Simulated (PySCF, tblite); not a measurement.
# C4H8B2BrF: geometry, infrared bands and NMR shifts

What infrared bands and NMR shifts should C4H8B2BrF (`C=C(C)BCB(F)Br`) show?

Computed with tblite 0.8.0 and PySCF 2.14.0, with density-fitted response routines of our own, on a single molecule in the gas phase. Atoms count from 0, in the outputs and in this text.

### Step 1. Starting geometry

16 atoms, charge 0, multiplicity 1; geometry from: force field or distance geometry start.

Bonds of the start (Å): C0–C1 1.34, C1–C2 1.51, C1–B3 1.58, B3–C4 1.59, C4–B5 1.58, B5–F6 1.45, B5–Br7 2.01, C0–H8 1.09, C0–H9 1.10, C2–H10 1.11, C2–H11 1.12, C2–H12 1.11, B3–H13 1.19, C4–H14 1.12, C4–H15 1.10.

### Step 2. Optimising the geometry with GFN2-xTB

Job settings and geometry (Å):

```
{"job": {"kind": "relax", "xc": "GFN2-xTB", "basis": "xTB"}, "charge": 0, "multiplicity": 1}
C     -2.022000    -1.307200    -0.049600
C     -1.083300    -0.358200    -0.126400
C     -1.115900     0.824600     0.807900
B      0.130500    -0.549100    -1.126800
C      1.349100     0.466700    -1.205700
B      2.251000     0.398700     0.090500
F      2.418000     1.576600     0.915500
Br     3.270600    -1.266300     0.548600
H     -1.997900    -2.186900    -0.685700
H     -2.861100    -1.214800     0.654400
H     -0.836400     1.748900     0.259300
H     -2.151000     0.985100     1.211800
H     -0.432700     0.669700     1.663100
H      0.139600    -1.493400    -1.843700
H      0.959900     1.507100    -1.351900
H      1.974100     0.207400    -2.078300
```

Launch:

```bash
> OMP_NUM_THREADS=1 python probes_run.py task.json out
```

This one command runs all jobs of the session in turn.

The log of the run:

```text
step      E/eV     max force
  0    -651.74273    3.370
  1    -652.01863    2.061
  2    -652.10252    3.031
  3    -652.18199    0.783
  4    -652.21049    0.421
  5    -652.22251    0.210
  6    -652.22477    0.142
  7    -652.22835    0.089
  8    -652.22902    0.092
  9    -652.23032    0.086
 10    -652.23107    0.087
 11    -652.23213    0.084
 12    -652.23306    0.077
 13    -652.23394    0.067
 14    -652.23468    0.080
 15    -652.23555    0.079
 16    -652.23667    0.095
 17    -652.23792    0.094
 18    -652.23902    0.078
 19    -652.23995    0.084
 20    -652.24080    0.066
 21    -652.24165    0.074
 22    -652.24253    0.081
 23    -652.24353    0.097
 24    -652.24495    0.129
 25    -652.24704    0.132
 26    -652.24953    0.161
 27    -652.25162    0.110
 28    -652.25290    0.085
 29    -652.25373    0.074
 30    -652.25444    0.071
 31    -652.25506    0.064
 32    -652.25550    0.059
 33    -652.25586    0.056
 34    -652.25621    0.065
 35    -652.25658    0.056
 36    -652.25694    0.049
 37    -652.25745    0.062
 38    -652.25809    0.079
 39    -652.25892    0.087
 40    -652.26006    0.119
 41    -652.26182    0.157
 42    -652.26449    0.176
 43    -652.26781    0.177
 44    -652.27107    0.179
 45    -652.27362    0.112
 46    -652.27459    0.216
 47    -652.27604    0.148
 48    -652.27741    0.080
 49    -652.27853    0.069
 50    -652.27918    0.067
 51    -652.28013    0.060
 52    -652.28086    0.070
 53    -652.28142    0.066
 54    -652.28209    0.066
 55    -652.28281    0.068
 56    -652.28356    0.050
 57    -652.28390    0.041
 58    -652.28421    0.035
 59    -652.28440    0.027
 60    -652.28459    0.039
 61    -652.28483    0.048
 62    -652.28512    0.036
 63    -652.28541    0.036
 64    -652.28567    0.032
 65    -652.28592    0.035
 66    -652.28615    0.039
 67    -652.28641    0.046
 68    -652.28670    0.041
 69    -652.28706    0.039
 70    -652.28750    0.049
 71    -652.28800    0.058
 72    -652.28847    0.055
 73    -652.28886    0.045
 74    -652.28930    0.041
 75    -652.28980    0.039
 76    -652.29023    0.043
 77    -652.29050    0.040
 78    -652.29072    0.032
 79    -652.29101    0.037
 80    -652.29139    0.028
 81    -652.29165    0.025
 82    -652.29176    0.022
 83    -652.29184    0.024
 84    -652.29196    0.027
 85    -652.29210    0.022
 86    -652.29220    0.018
 87    -652.29225    0.013
 88    -652.29227    0.012
 89    -652.29230    0.011
 90    -652.29234    0.013
 91    -652.29237    0.013
 92    -652.29238    0.009
```

Relaxation path: (not every step is listed)

| step | energy from step 0 (eV) | largest force (eV/Å) |
| --- | --- | --- |
| 0 | 0.0000 | 3.3699 |
| 1 | -0.2759 | 2.0611 |
| 2 | -0.3598 | 3.0309 |
| 3 | -0.4393 | 0.7831 |
| 4 | -0.4678 | 0.4207 |
| 5 | -0.4798 | 0.2102 |
| 6 | -0.4820 | 0.1417 |
| 7 | -0.4856 | 0.0890 |
| 8 | -0.4863 | 0.0925 |
| 15 | -0.4928 | 0.0793 |
| 22 | -0.4998 | 0.0805 |
| 29 | -0.5110 | 0.0742 |
| 36 | -0.5142 | 0.0486 |
| 43 | -0.5251 | 0.1769 |
| 50 | -0.5364 | 0.0673 |
| 57 | -0.5412 | 0.0413 |
| 64 | -0.5429 | 0.0315 |
| 71 | -0.5453 | 0.0577 |
| 78 | -0.5480 | 0.0323 |
| 85 | -0.5494 | 0.0220 |
| 87 | -0.5495 | 0.0134 |
| 88 | -0.5495 | 0.0120 |
| 89 | -0.5496 | 0.0115 |
| 90 | -0.5496 | 0.0131 |
| 91 | -0.5496 | 0.0127 |
| 92 | -0.5496 | 0.0094 |

Distances of close pairs at the start and the end, largest changes first:

| bond | before (Å) | after (Å) | change (Å) |
| --- | --- | --- | --- |
| B5–F6 | 1.448 | 1.320 | -0.127 |
| B5–Br7 | 2.005 | 1.882 | -0.123 |
| C2–H11 | 1.123 | 1.088 | -0.035 |
| C1–B3 | 1.584 | 1.550 | -0.035 |
| C4–H14 | 1.120 | 1.090 | -0.031 |
| C2–H10 | 1.111 | 1.090 | -0.021 |
| C0–H9 | 1.099 | 1.080 | -0.019 |
| C2–H12 | 1.105 | 1.089 | -0.017 |

The final coordinates are the input of the step that follows.

### Step 3. Infrared spectrum with GFN2-xTB

Job settings and geometry (Å):

```
{"job": {"kind": "ir", "xc": "GFN2-xTB", "basis": "xTB"}, "charge": 0, "multiplicity": 1}
C     -2.081847    -1.233747    -0.094823
C     -1.081865    -0.343588    -0.091567
C     -1.238665     0.934597     0.688173
B      0.210027    -0.625186    -0.900262
C      1.345192     0.476000    -1.076486
B      2.407973     0.229533     0.046080
F      2.324577     0.842603     1.212535
Br     3.827481    -0.994307    -0.123862
H     -2.013259    -2.157804    -0.643733
H     -3.005413    -1.069184     0.440671
H     -1.263510     1.787334     0.010279
H     -2.157360     0.932313     1.270463
H     -0.396559     1.072962     1.363923
H      0.382030    -1.684833    -1.368904
H      0.934250     1.481467    -0.988141
H      1.799349     0.360785    -2.061463
```

The log of the run:

```text
mode    cm-1     km/mol
  1      29.2      0.74
  2      41.2      0.41
  3      47.8      0.23
  4     133.1      0.88
  5     160.6      0.50
  6     176.5      2.39
  7     281.2      4.41
  8     309.4     16.56
  9     364.0      5.71
 10     397.0      8.78
 11     446.0      8.26
 12     471.8     25.71
 13     536.1     18.88
 14     639.7      6.55
 15     725.8     60.17
 16     756.0     20.81
 17     854.3      2.43
 18     925.1     18.23
 19     943.2     42.86
 20     962.6     55.19
 21     979.9     76.15
 22    1030.4    151.33
 23    1035.9     28.27
 24    1050.1    283.55
 25    1098.1    131.11
 26    1139.6    151.00
 27    1245.7    332.26
 28    1280.2     90.50
 29    1397.1      5.34
 30    1414.2      9.79
 31    1457.3      4.19
 32    1484.8      6.23
 33    1492.9      5.28
 34    1637.1     52.82
 35    2637.4     97.16
 36    2986.3     26.61
 37    2999.2      9.23
 38    3005.1     28.19
 39    3027.7     18.87
 40    3034.4     29.89
 41    3073.2     36.09
 42    3118.3     31.85
```

Which atoms move in the most intense modes:

| cm⁻¹ | km/mol | atoms |
| --- | --- | --- |
| 980 | 76.2 | B5 18 %, C4 15 %, B3 12 % |
| 1030 | 151.3 | H11 25 %, H10 21 %, C2 17 % |
| 1050 | 283.6 | H15 21 %, B5 18 %, H14 16 %, C4 14 % |
| 1098 | 131.1 | H14 48 %, H15 28 %, C4 11 % |
| 1140 | 151.0 | H13 33 %, B3 25 %, H14 15 % |
| 1246 | 332.3 | B5 69 %, F6 22 % |
| 1280 | 90.5 | C1 55 %, B3 17 % |
| 2637 | 97.2 | H13 92 % |

### Step 4. NMR shieldings: PBE0/pcSseg-1

Settings changed since step 3:

```diff
@@ -1,2 +1,2 @@
-{"job": {"kind": "ir", "xc": "GFN2-xTB", "basis": "xTB"}, "charge": 0, "multiplicity": 1}
+{"job": {"kind": "nmr", "xc": "PBE0", "basis": "pcSseg-1"}, "charge": 0, "multiplicity": 1}
 C     -2.081847    -1.233747    -0.094823
```

Level: GIAO PBE0/pcSseg-1 NMR shielding, non-relativistic, gas phase.

The log of the run:

```text
coarse grid: 63488 points
cycle   1  E = -2879.9799127178  dE = -3.903e-01  |g| = 8.877e-01  |ddm| = 3.631e+00
cycle   2  E = -2879.9465203444  dE =  3.339e-02  |g| = 8.382e-01  |ddm| = 9.289e-01
cycle   3  E = -2880.0520650707  dE = -1.055e-01  |g| = 2.249e-01  |ddm| = 6.559e-01
cycle   4  E = -2880.0594532596  dE = -7.388e-03  |g| = 5.689e-02  |ddm| = 1.596e-01
cycle   5  E = -2880.0600787781  dE = -6.255e-04  |g| = 1.465e-02  |ddm| = 4.721e-02
cycle   6  E = -2880.0601258800  dE = -4.710e-05  |g| = 5.731e-03  |ddm| = 1.435e-02
cycle   7  E = -2880.0601339447  dE = -8.065e-06  |g| = 9.464e-04  |ddm| = 5.495e-03
final grid: 134904 points
cycle   8  E = -2880.0601716001  dE =  1.554e-07  |g| = 1.358e-03  |ddm| = 2.477e-03
cycle   9  E = -2880.0601707893  dE =  8.109e-07  |g| = 2.232e-03  |ddm| = 2.932e-03
cycle  10  E = -2880.0601720444  dE = -1.255e-06  |g| = 2.226e-04  |ddm| = 1.869e-03
cycle  11  E = -2880.0601720567  dE = -1.232e-08  |g| = 2.530e-05  |ddm| = 1.758e-04
cycle  12  E = -2880.0601720568  dE = -1.064e-10  |g| = 7.705e-06  |ddm| = 1.924e-05
converged SCF energy = -2880.0601720568

GIAO shielding tensors (ppm)
atom      isotropic    diamagn.    paramagn.     s11        s22        s33       span
  0 C       31.586     253.099    -221.513    -78.937     35.522    138.173    217.110
  1 C       25.780     260.346    -234.566    -94.530     -8.660    180.529    275.059
  2 C      161.179     249.102     -87.923    148.250    154.153    181.134     32.884
  3 B       26.619     192.695    -166.075    -29.967     -1.844    111.669    141.637
  4 C      147.196     259.339    -112.143     92.322    153.679    195.587    103.265
  5 B       51.576     190.203    -138.627      6.175     72.880     75.672     69.497
  6 F      168.709     468.911    -300.202      9.796    111.905    384.425    374.629
  7 Br    2245.764    3124.183    -878.419   1650.733   2401.095   2685.464   1034.731
  8 H       25.330      31.086      -5.756     21.977     24.685     29.328      7.351
  9 H       24.921      30.829      -5.908     21.159     24.806     28.799      7.640
 10 H       29.368      30.940      -1.572     25.680     28.651     33.774      8.094
 11 H       29.808      31.123      -1.315     26.041     28.692     34.691      8.650
 12 H       29.268      32.043      -2.776     24.320     29.433     34.050      9.730
 13 H       24.687      31.945      -7.258     19.062     25.586     29.414     10.352
 14 H       29.269      33.867      -4.598     25.304     29.010     33.493      8.189
 15 H       28.953      29.949      -0.995     25.442     28.956     32.463      7.021
```

Run time: 66 s. Hardware: 1 thread of Arm Neoverse N1, shared host; peak memory 0.83 GiB.

The references, computed at this level on geometries of the same kind, shield at (ppm): 1H TMS 31.72, 13C TMS 186.9, 19F CFCl3 170.9, 11B BF3·OEt2 100.1, 79Br HBr 2622. Their shielding less the atom's gives the shift. The references are single molecules in the gas phase, so shifts against H2O, NH3, PH3, H3PO4 or CFCl3 are not on the usual liquid scales and can be off by tens of ppm. Atoms listed in one row are averaged.

| atoms | environment | σ (ppm) | δ (ppm) | δ scaled to CDCl3 |
| --- | --- | --- | --- | --- |
| C1 | fully substituted alkene carbon | 25.8 | 161.1 | 155.4 |
| C0 | terminal =CH2 carbon | 31.6 | 155.3 | 149.7 |
| C4 | sp3 CH2 bonded to 2 B | 147.2 | 39.7 | 36.9 |
| C2 | allylic methyl carbon | 161.2 | 25.7 | 23.2 |
| H13 | hydrogen on a boron bonded to 2 C | 24.69 | 7.03 | – |
| H9 | hydrogen on a terminal =CH2 carbon | 24.92 | 6.80 | 6.51 |
| H8 | hydrogen on a terminal =CH2 carbon | 25.33 | 6.39 | 6.13 |
| H14, H15 | hydrogen on an sp3 CH2 bonded to 2 B | 29.11 | 2.61 | 2.56 |
| H10, H11, H12 | hydrogen on an allylic methyl carbon | 29.48 | 2.24 | 2.21 |
| B3 | boron bonded to 2 C, H | 26.6 | 73.4 | – |
| B5 | boron bonded to C, Br, F | 51.6 | 48.5 | – |
| F6 | fluorine bonded to B | 168.7 | 2.2 | – |
| Br7 | bromine bonded to B | 2246 | 376 | – |

The scaled column applies a straight-line fit of computed shieldings to shifts measured in CDCl3, with any fitted terms for Cl, Br or S neighbours, and one for carbons that bear F (root-mean-square error 0.16 ppm for H, 1.9 ppm for C).

The run also stored atomic charges by several schemes (e):

| atoms | Mulliken | IAO | Hirshfeld | ESP fit |
| --- | --- | --- | --- | --- |
| C0 | -0.07 | -0.24 | -0.06 | -0.53 |
| C1 | -0.55 | -0.10 | -0.06 | 0.26 |
| C2 | -0.19 | -0.42 | -0.12 | -0.52 |
| B3 | 0.38 | 0.15 | 0.15 | 0.18 |
| C4 | -0.64 | -0.57 | -0.22 | -0.35 |
| B5 | 0.61 | 0.41 | 0.23 | 0.31 |
| F6 | -0.27 | -0.30 | -0.12 | -0.20 |
| Br7 | -0.23 | -0.02 | -0.06 | -0.11 |

Mayer bond orders: C0–C1 1.91, C1–C2 1.05, C1–B3 0.98, B3–C4 0.97, C4–B5 1.01, B5–F6 1.12, B5–Br7 1.09.

### Step 5. Outcome

| quantity | value |
| --- | --- |
| strongest single infrared mode (GFN2-xTB) | 1246 cm⁻¹, 332 km/mol |
| zero-point energy (GFN2-xTB) | 72.7 kcal/mol |
| 13C shifts against TMS (PBE0/pcSseg-1) | 161.1, 155.3, 39.7, 25.7 ppm |
| 1H shifts against TMS (PBE0/pcSseg-1, means over atoms taken as alike) | 7.03, 6.80, 6.39, 2.61, 2.24 ppm |
| 11B shifts against BF3·OEt2 (PBE0/pcSseg-1) | 73.4, 48.5 ppm |
| 19F shifts against CFCl3 (PBE0/pcSseg-1) | 2.2 ppm |
| 79Br shifts against HBr (PBE0/pcSseg-1) | 376 ppm |

**Reading.** Relaxing lowered the energy by 0.550 eV in 92 steps; the close pair that moved most is B5–F6, from 1.448 to 1.320 Å. All 42 modes are real, so the xTB geometry is a minimum. The strongest single mode, at 1246 cm⁻¹, moves mainly B5. GFN2-xTB is a fitted tight-binding method: band positions and strengths are rough. Its intensities can rank the bands wrongly. The most deshielded carbon is C1 (fully substituted alkene carbon), at 161.1 ppm: an sp2 carbon of a C=C bond. At PBE0/pcSseg-1: Shielding is most anisotropic at Br7 (span 1035 ppm, paramagnetic term -878 ppm). Spin-orbit coupling is left out, which matters for shieldings and couplings at and beside the heavy atoms.
